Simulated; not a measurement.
# AlGa5Sb6: a closer look at a trial structure, part 2 of 3

This session takes a relaxed cell of AlGa5Sb6 and sets out to compute bands, density of states and charges, tighten the relaxation and test it by its phonons.

DFT PBE, scalar-relativistic, plane waves, PAW. Earlier steps stand in the parts before.

## Step 3: Relaxing to 0.001 eV/Å, on the response runs' mesh and smearing

The input, input.yaml:

```yaml
crystal:
  lattice:
    - [4.3807087957, 0.0, 0.0]
    - [-2.1903543979, 3.7938051037, 0.0]
    - [0.0, 0.0, 21.6619562]
  atoms:
    - { symbol: Al, position: [0.3333333333, 0.6666666667, 0.333218] }
    - { symbol: Ga, position: [0.6666666667, 0.3333333333, 0.166706] }
    - { symbol: Ga, position: [0.6666666667, 0.3333333333, 0.500418] }
    - { symbol: Ga, position: [0.6666666667, 0.3333333333, 0.833475] }
    - { symbol: Ga, position: [0.3333333333, 0.6666666667, 9.4e-05] }
    - { symbol: Ga, position: [0.3333333333, 0.6666666667, 0.666872] }
    - { symbol: Sb, position: [0.6666666667, 0.3333333333, 0.291363] }
    - { symbol: Sb, position: [0.6666666667, 0.3333333333, 0.624982] }
    - { symbol: Sb, position: [0.6666666667, 0.3333333333, 0.958147] }
    - { symbol: Sb, position: [0.3333333333, 0.6666666667, 0.124761] }
    - { symbol: Sb, position: [0.3333333333, 0.6666666667, 0.458224] }
    - { symbol: Sb, position: [0.3333333333, 0.6666666667, 0.79154] }
basis:
  ecutwfc: 420
kpoints:
  mp_grid: { grid: [12, 12, 2] }
hamiltonian:
  xc: pbe
scf:
  occupations: { method: fermi_dirac, width: 0.15 }
output:
  forces: true
  stress: true
  eigenvalues: true
relax:
  adjacent_minimum: "off"
  f_tol: 0.001
  max_steps: 60
  cell: { stress_tol: 0.01 }
```

Run with:

```sh
$ dft run input.yaml --threads 4 --pin off --max-ram 8192MiB --backend cpu --events-out ev --progress --plain --runs-dir out
```

The program printed:

```text
Warning: RAYON_NUM_THREADS=4 ignored (pool sized by the plan → 4); use --threads N
band count auto-derived: 97 (N_el = 158.0; filled up to band 79; 95 by the electrons, moments and atoms)
Engine: dft, aarch64-unknown-linux-gnu
Pseudopotentials: kind: paw
Pseudopotential: Al, paw, valence charge 3, recommended cutoff 420 eV (normal), Al.paw
Pseudopotential: Ga, paw, valence charge 13, recommended cutoff 420 eV (normal), Ga.paw
Pseudopotential: Sb, paw, valence charge 15, recommended cutoff 420 eV (normal), Sb.paw
Functional definition: PBE
  parameter kappa = 0.804
  parameter beta = 0.06672455060314922
  exchange = pbe_x(kappa = kappa, mu = beta*pi^2/3)
  correlation = pbe_c(beta = beta)
Crystal: 12 atoms, lattice volume = 360.012 Å³
Basis set: ecut = 420 eV, 7099 PW (Γ), exchange–correlation on 60×60×300 points (8 copies of the dense FFT grid, shifted against one another)
Bands: 97, of which v1, the nominal top of the filled ones, is band 79 counted from 1 (78 counted from 0)
Symmetry: 6 space group operations
Space group: P3m1 (ITA 156), of the structure as read, at distance tolerance 7.1e-5 Å
k-points: 38 of 288 (time reversal used)
Non-local potential: Al, projectors of the file, l = 0: 2, l = 1: 2, l = 2: 1
Non-local potential: Ga, projectors of the file, l = 0: 2, l = 1: 2, l = 2: 3, l = 3: 1
Non-local potential: Sb, projectors of the file, l = 0: 2, l = 1: 2, l = 2: 2, l = 3: 2
PAW form: soft (Blöchl's): semilocal exchange-correlation on the pseudo side does not see the compensation charge
PAW one-centre angular grid: Al, 110 points (default); XC on 64 Gauss nodes
PAW one-centre angular grid: Ga, 590 points (default); XC on 64 Gauss nodes
PAW one-centre angular grid: Sb, 590 points (default); XC on 64 Gauss nodes
Initial density: superposition of atomic densities (neutral atoms: chi_scale 0, normalization atom), corrected by the library's trained network
Initial wavefunctions: pseudopotential atomic-orbital guess
Functional: x = pbe(κ = 0.804, μ = 0.2195149727645171), c = pbe(β = 0.06672455060314922)
SCF iter   1: F=—  HF=-58361.406460 eV  |F-HF|=—  |Δ(HF+E_count)|=         —  Δρ=1.25e-3  dr2=1.63e-2  ethr=1.77e-3  ⟨swp⟩=6.7  Hψ=14096  notcnv=0
preconditioner: auto → LDOS  [metal: Δε(μ)=0.169 eV  Ē_g=13.178 eV  σ=0.150 eV  W_gap=0.26  n_scr=82 (ndim 8)  ℏωp=19.4 eV  f_vac=0.082  D(μ)=0.42/eV (n_scr^D=2)  β→1.0]
SCF iter   2: F=—  HF=-58361.407371 eV  |F-HF|=—  |Δ(HF+E_count)|=   9.11e-4  Δρ=1.49e-3  dr2=5.92e-2  ethr=1.03e-5  ⟨swp⟩=2.2  Hψ=6594  notcnv=0
SCF iter   3: F=—  HF=-58361.398974 eV  |F-HF|=—  |Δ(HF+E_count)|=   8.40e-3  Δρ=5.29e-4  dr2=9.80e-3  ethr=1.03e-5  ⟨swp⟩=2.2  Hψ=6832  notcnv=0
SCF iter   4: F=—  HF=-58361.397562 eV  |F-HF|=—  |Δ(HF+E_count)|=   1.41e-3  Δρ=1.80e-4  dr2=4.20e-4  ethr=6.20e-6  ⟨swp⟩=2.0  Hψ=4189  notcnv=0
SCF iter   5: F=—  HF=-58361.397441 eV  |F-HF|=—  |Δ(HF+E_count)|=   1.21e-4  Δρ=5.41e-5  dr2=3.04e-5  ethr=2.66e-7  ⟨swp⟩=2.0  Hψ=5552  notcnv=0
SCF iter   6: F=—  HF=-58361.397492 eV  |F-HF|=—  |Δ(HF+E_count)|=   5.03e-5  Δρ=2.97e-5  dr2=2.03e-5  ethr=1.92e-8  ⟨swp⟩=2.2  Hψ=6514  notcnv=0
SCF iter   7: F=—  HF=-58361.397489 eV  |F-HF|=—  |Δ(HF+E_count)|=   2.37e-6  Δρ=7.76e-6  dr2=1.03e-6  ethr=1.29e-8  ⟨swp⟩=2.1  Hψ=4250  notcnv=0
SCF iter   8: F=-58361.397489 eV  HF=-58361.397489 eV  |F-HF|=4.51e-8  |Δ(HF+E_count)|=   1.10e-7  Δρ=2.51e-6  dr2=8.62e-8  ethr=6.33e-11  ⟨swp⟩=6.7  Hψ=17098  notcnv=0
SCF 1 converged in 8 iterations: F = -58361.397489 eV  dr2 = 8.62e-8
relax step   1: F+E_penalty+E_count = -58361.39748920 eV  Δ(F+E_penalty+E_count) = +0.000e0 eV  max|allowed force component| = 3.473e-3 eV/Å  Δτ_max = 0.0000 Å  P = +0.018 GPa  Ω = 360.012 Å³  (8 SCF iters, dr2 threshold 1.00e-7 eV, accepted)
Crystal: 12 atoms, lattice volume = 360.248 Å³
Initial density: handed on by an earlier stage of this run
Initial wavefunctions: those handed on with the density
iter 1 solved again at ethr=1.68e-8 eV; its pass at ethr=3.10e-3 eV (dr2=2.66e-5 eV) is discarded
SCF iter   1: F=—  HF=-58361.397390 eV  |F-HF|=—  |Δ(HF+E_count)|=         —  Δρ=1.19e-4  dr2=2.93e-5  ethr=1.68e-8  ⟨swp⟩=3.0  Hψ=17037  notcnv=0
preconditioner: auto → LDOS  [metal: Δε(μ)=0.162 eV  Ē_g=13.169 eV  σ=0.150 eV  W_gap=0.25  n_scr=82 (ndim 8)  ℏωp=19.4 eV  f_vac=0.077  D(μ)=0.41/eV (n_scr^D=2)  β→1.0]
SCF iter   2: F=—  HF=-58361.397345 eV  |F-HF|=—  |Δ(HF+E_count)|=   4.55e-5  Δρ=3.97e-5  dr2=4.90e-5  ethr=1.68e-8  ⟨swp⟩=2.0  Hψ=6793  notcnv=0
SCF iter   3: F=—  HF=-58361.397341 eV  |F-HF|=—  |Δ(HF+E_count)|=   4.10e-6  Δρ=2.87e-5  dr2=4.67e-5  ethr=1.68e-8  ⟨swp⟩=2.0  Hψ=6813  notcnv=0
SCF iter   4: F=—  HF=-58361.397335 eV  |F-HF|=—  |Δ(HF+E_count)|=   5.19e-6  Δρ=1.33e-5  dr2=6.50e-6  ethr=1.68e-8  ⟨swp⟩=1.9  Hψ=3928  notcnv=0
SCF iter   5: F=—  HF=-58361.397434 eV  |F-HF|=—  |Δ(HF+E_count)|=   9.89e-5  Δρ=3.71e-6  dr2=5.00e-7  ethr=4.12e-9  ⟨swp⟩=1.4  Hψ=3784  notcnv=0
SCF iter   6: F=—  HF=-58361.397434 eV  |F-HF|=—  |Δ(HF+E_count)|=   6.51e-8  Δρ=7.52e-7  dr2=5.82e-9  ethr=3.16e-10  ⟨swp⟩=2.0  Hψ=4164  notcnv=0
SCF iter   7: F=-58361.397434 eV  HF=-58361.397434 eV  |F-HF|=4.22e-10  |Δ(HF+E_count)|=  9.68e-10  Δρ=2.81e-7  dr2=6.51e-10  ethr=1.31e-12  ⟨swp⟩=5.6  Hψ=12627  notcnv=0
SCF 2 converged in 7 iterations: F = -58361.397434 eV  dr2 = 6.51e-10
relax step   2: F+E_penalty+E_count = -58361.39743435 eV  Δ(F+E_penalty+E_count) = +5.485e-5 eV  max|allowed force component| = 6.971e-3 eV/Å  Δτ_max = 0.0025 Å  P = -0.011 GPa  Ω = 360.248 Å³  energy of the carried Pulay correction = -4.837e-5 eV  (7 SCF iters, dr2 threshold 2.08e-9 eV, rejected (line search))
Crystal: 12 atoms, lattice volume = 360.153 Å³
iter 1 solved again at ethr=5.98e-9 eV; its pass at ethr=3.10e-3 eV (dr2=9.45e-6 eV) is discarded
SCF iter   1: F=—  HF=-58361.397535 eV  |F-HF|=—  |Δ(HF+E_count)|=         —  Δρ=7.45e-5  dr2=1.06e-5  ethr=5.98e-9  ⟨swp⟩=3.0  Hψ=17024  notcnv=0
preconditioner: auto → LDOS  [metal: Δε(μ)=0.167 eV  Ē_g=13.170 eV  σ=0.150 eV  W_gap=0.26  n_scr=82 (ndim 8)  ℏωp=19.4 eV  f_vac=0.077  D(μ)=0.41/eV (n_scr^D=2)  β→1.0]
SCF iter   2: F=—  HF=-58361.397487 eV  |F-HF|=—  |Δ(HF+E_count)|=   4.79e-5  Δρ=2.36e-5  dr2=1.78e-5  ethr=5.98e-9  ⟨swp⟩=2.0  Hψ=6788  notcnv=0
SCF iter   3: F=—  HF=-58361.397487 eV  |F-HF|=—  |Δ(HF+E_count)|=   5.33e-7  Δρ=1.69e-5  dr2=1.70e-5  ethr=5.98e-9  ⟨swp⟩=2.0  Hψ=6794  notcnv=0
SCF iter   4: F=—  HF=-58361.397485 eV  |F-HF|=—  |Δ(HF+E_count)|=   1.74e-6  Δρ=7.90e-6  dr2=2.41e-6  ethr=5.98e-9  ⟨swp⟩=1.9  Hψ=3906  notcnv=0
SCF iter   5: F=—  HF=-58361.397485 eV  |F-HF|=—  |Δ(HF+E_count)|=   2.66e-7  Δρ=2.26e-6  dr2=1.82e-7  ethr=1.53e-9  ⟨swp⟩=1.3  Hψ=3743  notcnv=0
SCF iter   6: F=—  HF=-58361.397485 eV  |F-HF|=—  |Δ(HF+E_count)|=   2.42e-8  Δρ=4.52e-7  dr2=2.00e-9  ethr=1.15e-10  ⟨swp⟩=2.0  Hψ=4144  notcnv=0
SCF iter   7: F=—  HF=-58361.397485 eV  |F-HF|=—  |Δ(HF+E_count)|=  2.62e-10  Δρ=1.61e-7  dr2=1.91e-10  ethr=1.26e-12  ⟨swp⟩=2.1  Hψ=4637  notcnv=0
SCF iter   8: F=—  HF=-58361.397485 eV  |F-HF|=—  |Δ(HF+E_count)|=  1.46e-11  Δρ=6.85e-8  dr2=9.05e-11  ethr=1.00e-12  ⟨swp⟩=1.6  Hψ=3839  notcnv=0
SCF iter   9: F=-58361.397485 eV  HF=-58361.397485 eV  |F-HF|=1.46e-11  |Δ(HF+E_count)|=    0.00e0  Δρ=2.36e-8  dr2=2.14e-12  ethr=1.00e-12  ⟨swp⟩=5.0  Hψ=15984  notcnv=0
SCF 3 converged in 9 iterations: F = -58361.397485 eV  dr2 = 2.14e-12
relax step   3: F+E_penalty+E_count = -58361.39748479 eV  Δ(F+E_penalty+E_count) = +4.408e-6 eV  max|allowed force component| = 3.634e-4 eV/Å  Δτ_max = 0.0009 Å  P = +0.001 GPa  Ω = 360.153 Å³  energy of the carried Pulay correction = -2.887e-5 eV  (9 SCF iters, accepted)
Initial wavefunctions: pseudopotential atomic-orbital guess (no wavefunctions were taken with the density)
iter 1 solved again at ethr=4.58e-7 eV; its pass at ethr=3.10e-3 eV (dr2=7.23e-4 eV) is discarded
SCF iter   1: F=—  HF=-58361.397468 eV  |F-HF|=—  |Δ(HF+E_count)|=         —  Δρ=1.29e-6  dr2=6.66e-9  ethr=4.58e-7  ⟨swp⟩=3.1  Hψ=23459  notcnv=0
eigensolver tolerance schedule: the retry pair's looser diagonalisation over-reported the residual by 108522.86 of it (diagonalisation noise at an unbounded share of the residual, at the tolerance the schedule requests for it); recorded, not acted on — ethr = c·dr2/N_el stays at c = 1.0e-1
SCF iter   2: F=—  HF=-58361.397514 eV  |F-HF|=—  |Δ(HF+E_count)|=   4.52e-5  Δρ=1.71e-6  dr2=5.41e-8  ethr=4.22e-12  ⟨swp⟩=4.0  Hψ=10506  notcnv=0
SCF iter   3: F=—  HF=-58361.397514 eV  |F-HF|=—  |Δ(HF+E_count)|=   7.85e-9  Δρ=8.34e-7  dr2=4.01e-9  ethr=4.22e-12  ⟨swp⟩=2.6  Hψ=6118  notcnv=0
SCF iter   4: F=—  HF=-58361.397514 eV  |F-HF|=—  |Δ(HF+E_count)|=  3.78e-10  Δρ=4.87e-7  dr2=1.38e-9  ethr=2.54e-12  ⟨swp⟩=2.0  Hψ=5860  notcnv=0
SCF iter   5: F=—  HF=-58361.397514 eV  |F-HF|=—  |Δ(HF+E_count)|=  1.46e-11  Δρ=1.95e-7  dr2=4.53e-10  ethr=1.00e-12  ⟨swp⟩=2.2  Hψ=4971  notcnv=0
SCF iter   6: F=—  HF=-58361.397514 eV  |F-HF|=—  |Δ(HF+E_count)|=  5.82e-11  Δρ=4.87e-8  dr2=6.26e-11  ethr=1.00e-12  ⟨swp⟩=2.0  Hψ=4024  notcnv=0
SCF iter   7: F=—  HF=-58361.397514 eV  |F-HF|=—  |Δ(HF+E_count)|=  2.18e-11  Δρ=3.14e-8  dr2=7.74e-12  ethr=1.00e-12  ⟨swp⟩=1.0  Hψ=3686  notcnv=0
SCF iter   8: F=-58361.397514 eV  HF=-58361.397514 eV  |F-HF|=0.00e0  |Δ(HF+E_count)|=    0.00e0  Δρ=1.22e-8  dr2=1.13e-12  ethr=1.00e-12  ⟨swp⟩=6.0  Hψ=13677  notcnv=0
SCF 4 converged in 8 iterations: F = -58361.397514 eV  dr2 = 1.13e-12
relax step   4: F+E_penalty+E_count = -58361.39751359 eV  Δ(F+E_penalty+E_count) = -2.880e-5 eV  max|allowed force component| = 3.637e-4 eV/Å  Δτ_max = 0.0000 Å  P = +0.001 GPa  Ω = 360.153 Å³  stress off target by 7.08e-4 GPa  SCF on the basis re-selected at this cell (its energy is not comparable with the rows above)  (8 SCF iters)
basis re-selected at this cell: Δ(F+E_penalty+E_count) = -2.880e-5 eV, ΔP = -0.000 GPa vs the last step (what re-selecting the basis moved, of the pressure what is left beyond the Pulay correction that the steps carried, after the strain that the cell walked since its last selection, with what the two solves' SCF thresholds leave and, on support functions, any second-order correction that the steps lacked; it is no measure of the basis error at this ecutwfc). This SCF's stress stands 7.08e-4 GPa from its target on what of the cell is left free (relax.cell.stress_tol is 1.00e-2 GPa) and its largest allowed force component is 3.64e-4 eV/Å (relax.f_tol is 1.00e-3 eV/Å): within both
SCF converged after 8 iterations
Free energy (F): -58361.397514 eV
Harris-Foulkes:  -58361.397514 eV  (|F-HF|=0.00e0)
Internal energy: -58361.355683 eV  (E = F + TS)
E sigma→0 (E₀):  -58361.376598 eV
Entropy (-TS):   -0.041831 eV (-3.486 meV/atom)
Fermi energy:    7.151921 eV
--- Per-component energies (eV) ---
  E_band       = -1594.909461
  E_kinetic    = 1838.871620
  E_local      = -23536.964951  (includes V_loc(G=0)·N_el)
  E_nonlocal   = 4309.383646
  E_hartree    = 10860.087890
  E_xc         = -1211.191033
  E_vxc        = -890.228090  (∫ρ·V_xc dr)
  E_paw        = -37868.583680  (= ΣΔE_a)
  E_vpaw       = -5036.146917  (= ΣTr[D̂ρ^β])
  E_aug_tail   = -0.000623  (compensation charges beyond the density's cutoff)
  E_ewald      = -12752.958552
  E_smearing   = -0.041831  (= −TS)
  E_closure    = 0.000000  (closes the sum)
  Σ components = -58361.397514   (vs F -58361.397514, Δ=0.00e0)
--- Forces (eV/Å), atoms counted from 1 ---
  atom   1  Al     0.00000000    -0.00000000     0.00023492
  atom   2  Ga     0.00000000     0.00000000     0.00017081
  atom   3  Ga     0.00000000     0.00000000     0.00019567
  atom   4  Ga     0.00000000     0.00000000     0.00031722
  atom   5  Ga    -0.00000000    -0.00000000     0.00024891
  atom   6  Ga     0.00000000    -0.00000000     0.00029141
  atom   7  Sb    -0.00000000     0.00000000    -0.00036390
  atom   8  Sb    -0.00000000     0.00000000    -0.00021113
  atom   9  Sb    -0.00000000     0.00000000    -0.00028242
  atom  10  Sb     0.00000000     0.00000000    -0.00029429
  atom  11  Sb     0.00000000    -0.00000000    -0.00003188
  atom  12  Sb     0.00000000    -0.00000000    -0.00027739
  max |Σ_I F_I| component: 2.05e-6 eV/Å
--- Stress (GPa, compression-positive) ---
        0.000708      -0.000000       0.000000
       -0.000000       0.000708      -0.000000
        0.000000      -0.000000       0.000151
  P = ⅓ Tr σ = 0.0005 GPa (0.005 kbar)
--- Band table (eV; the first three rows and the last of 38) ---
  k-point 0: bands = ["-21.7513", "-21.7504", "-21.7497", "-21.7497", "-21.7487", "-21.7485", "-21.7485", "-21.7470", "-21.7470", "-21.7415", "-21.7407", "-21.7407", "-21.7349", "-21.7349", "-21.7335", "-21.7335", "-21.7320", "-21.7320", "-21.7254", "-21.7254", "-21.6904", "-21.6904", "-21.6760", "-21.6662", "-21.6662", "-21.5907", "-21.5766", "-21.5766", "-21.5564", "-21.5564", "-8.0032", "-7.9967", "-7.9911", "-7.9853", "-7.9831", "-7.9831", "-7.9787", "-7.9780", "-7.9780", "-7.9746", "-7.9746", "-7.9721", "-7.9721", "-7.9688", "-7.9688", "-7.9456", "-7.9456", "-7.9400", "-7.9400", "-7.9369", "-7.9369", "-7.9342", "-7.9342", "-7.9325", "-7.9325", "-4.1883", "-3.9581", "-3.8571", "-3.2630", "-3.1731", "-2.6953", "0.8881", "1.8806", "2.0694", "4.1486", "4.3563", "5.8188", "5.8188", "6.0251", "6.0251", "6.0799", "6.0799", "6.5752", "6.5752", "6.6496", "6.6496", "6.7417", "6.9131", "6.9968", "6.9968", "7.1643", "7.3936", "7.5979", "8.0299", "8.4488", "9.5927", "9.5927", "9.9334", "9.9639", "9.9639", "10.0251", "10.0251", "10.6209", "10.7417", "10.7656", "10.7656", "10.8394"]
  k-point 1: bands = ["-21.7513", "-21.7504", "-21.7497", "-21.7497", "-21.7487", "-21.7485", "-21.7485", "-21.7470", "-21.7470", "-21.7415", "-21.7407", "-21.7407", "-21.7349", "-21.7349", "-21.7335", "-21.7335", "-21.7320", "-21.7320", "-21.7254", "-21.7254", "-21.6904", "-21.6904", "-21.6760", "-21.6662", "-21.6662", "-21.5907", "-21.5766", "-21.5766", "-21.5564", "-21.5564", "-8.0032", "-7.9967", "-7.9911", "-7.9853", "-7.9831", "-7.9831", "-7.9787", "-7.9780", "-7.9780", "-7.9746", "-7.9746", "-7.9721", "-7.9721", "-7.9688", "-7.9688", "-7.9456", "-7.9456", "-7.9400", "-7.9400", "-7.9369", "-7.9369", "-7.9342", "-7.9342", "-7.9325", "-7.9325", "-4.1575", "-4.0693", "-3.6472", "-3.5483", "-2.8960", "-2.8197", "1.1113", "1.2781", "2.9320", "3.1319", "5.4505", "5.6618", "5.8548", "5.8548", "5.9059", "5.9059", "6.2782", "6.2782", "6.3420", "6.3420", "6.8424", "6.8424", "6.9212", "6.9212", "7.1720", "7.2829", "7.7133", "7.7614", "7.8158", "8.4067", "9.6884", "9.6884", "9.7224", "9.7224", "9.9293", "9.9991", "10.3457", "10.3457", "10.4171", "10.4171", "11.1318", "11.1318"]
  k-point 2: bands = ["-21.7512", "-21.7504", "-21.7496", "-21.7495", "-21.7486", "-21.7485", "-21.7483", "-21.7470", "-21.7468", "-21.7414", "-21.7407", "-21.7405", "-21.7350", "-21.7349", "-21.7336", "-21.7335", "-21.7320", "-21.7319", "-21.7255", "-21.7253", "-21.6904", "-21.6901", "-21.6759", "-21.6663", "-21.6662", "-21.5906", "-21.5767", "-21.5766", "-21.5564", "-21.5562", "-8.0044", "-7.9979", "-7.9923", "-7.9865", "-7.9837", "-7.9823", "-7.9789", "-7.9774", "-7.9772", "-7.9742", "-7.9738", "-7.9716", "-7.9713", "-7.9679", "-7.9678", "-7.9459", "-7.9456", "-7.9404", "-7.9400", "-7.9373", "-7.9369", "-7.9346", "-7.9342", "-7.9328", "-7.9324", "-4.1283", "-3.8990", "-3.7995", "-3.2073", "-3.1196", "-2.6445", "0.9018", "1.8658", "2.0606", "4.0124", "4.2219", "5.1771", "5.4366", "5.4737", "5.6913", "5.8490", "5.9028", "5.9533", "6.1613", "6.2078", "6.4675", "6.5359", "6.7319", "6.8966", "7.7030", "7.8434", "7.9762", "8.1365", "8.4680", "8.8510", "9.5577", "9.7481", "9.7886", "9.8457", "10.1100", "10.1535", "10.2184", "10.6568", "10.7178", "10.7725", "10.8328", "10.9967"]
  k-point 37: bands = ["-21.7502", "-21.7496", "-21.7485", "-21.7483", "-21.7473", "-21.7472", "-21.7466", "-21.7461", "-21.7457", "-21.7400", "-21.7393", "-21.7393", "-21.7345", "-21.7341", "-21.7332", "-21.7330", "-21.7315", "-21.7314", "-21.7250", "-21.7250", "-21.6891", "-21.6882", "-21.6736", "-21.6667", "-21.6666", "-21.5881", "-21.5775", "-21.5768", "-21.5548", "-21.5543", "-8.0172", "-8.0127", "-8.0096", "-8.0066", "-7.9970", "-7.9800", "-7.9741", "-7.9686", "-7.9669", "-7.9648", "-7.9635", "-7.9619", "-7.9599", "-7.9590", "-7.9575", "-7.9472", "-7.9469", "-7.9420", "-7.9415", "-7.9391", "-7.9383", "-7.9366", "-7.9360", "-7.9354", "-7.9335", "-2.2223", "-2.1845", "-2.1823", "-2.1598", "-2.1467", "-2.0894", "0.5472", "0.6133", "0.7847", "0.7926", "0.8000", "1.6134", "3.1210", "3.1330", "3.6213", "3.6390", "4.3214", "4.3447", "4.4969", "4.5087", "4.5170", "4.5365", "5.3931", "5.4037", "8.3311", "8.5033", "9.0593", "9.2097", "9.9630", "10.0171", "10.0193", "10.2889", "10.9170", "11.0786", "11.9538", "11.9713", "11.9816", "12.0292", "12.1932", "12.2171", "12.6676", "12.9206"]
--- Relaxed structure (3 steps of the walk, 2 accepted, 1 SCFs on fresh bases) ---
  F+E_penalty+E_count = -58361.39751359 eV   max|allowed force component| = 3.637e-4 eV/Å   (the final SCF, on the basis selected at the relaxed cell)
  cell:  # Å, volume = 360.1526 Å³
    - [4.381983188068484, 2.8875913572427635e-11, 2.7936457095327794e-20]
    - [-2.1909915940592493, 3.794908759809193, -1.3968228547663373e-20]
    - [1.3814164287131795e-19, 9.133012391021004e-31, 21.65780965624895]
  atoms:
    - { symbol: Al, position: [0.3333333333333332, 0.6666666666666666, 0.33322117854312616] }
    - { symbol: Ga, position: [0.6666666666666666, 0.3333333333333333, 0.16666523175205453] }
    - { symbol: Ga, position: [0.6666666666666666, 0.3333333333333333, 0.5004144696880825] }
    - { symbol: Ga, position: [0.6666666666666666, 0.3333333333333333, 0.8334629971865131] }
    - { symbol: Ga, position: [0.3333333333333332, 0.6666666666666666, 5.4544641703060004e-5] }
    - { symbol: Ga, position: [0.3333333333333332, 0.6666666666666666, 0.6668743594034067] }
    - { symbol: Sb, position: [0.6666666666666666, 0.3333333333333333, 0.2913729554852558] }
    - { symbol: Sb, position: [0.6666666666666666, 0.3333333333333333, 0.6250233577426401] }
    - { symbol: Sb, position: [0.6666666666666666, 0.3333333333333333, 0.9581496369366762] }
    - { symbol: Sb, position: [0.3333333333333332, 0.6666666666666666, 0.1247538598045772] }
    - { symbol: Sb, position: [0.3333333333333332, 0.6666666666666666, 0.4582371422377199] }
    - { symbol: Sb, position: [0.3333333333333332, 0.6666666666666666, 0.7915702665782449] }
```

Wall time 2.8 min (4 threads of Arm Neoverse V2, shared host); peak memory 1.5 GiB.

Step by step:

```
step  energy from step 1 (eV/cell)  largest force component (eV/Å)  pressure (GPa)  volume (Å³)
   1                        0.0000                          0.0035            0.02       360.01
   2                        0.0001                          0.0070           -0.01       360.25
   3                        0.0000                          0.0004            0.00       360.15
   4                        0.0000                          0.0004            0.00       360.15
```

Step 1 is the start. Step 4 repeats the geometry before it on a plane-wave basis chosen anew for that cell, so its energy need not be comparable with the rows above. Step 2 was tried and not accepted.

|  | before | after | change |
| --- | --- | --- | --- |
| a (Å) | 4.381 | 4.382 | 0.0 % |
| b (Å) | 4.381 | 4.382 | 0.0 % |
| c (Å) | 21.662 | 21.658 | 0.0 % |
| volume (Å³/atom) | 30.00 | 30.01 | 0.0 % |
| shortest distance (Å) | 2.687 | 2.687 | 0.0 % |
| space group (0.01 Å) | P3m1 | P3m1 | same |

The run keeps the 6 symmetry operations of the start, so it could not have lowered the symmetry.

(Continued in part 3 of 3.)
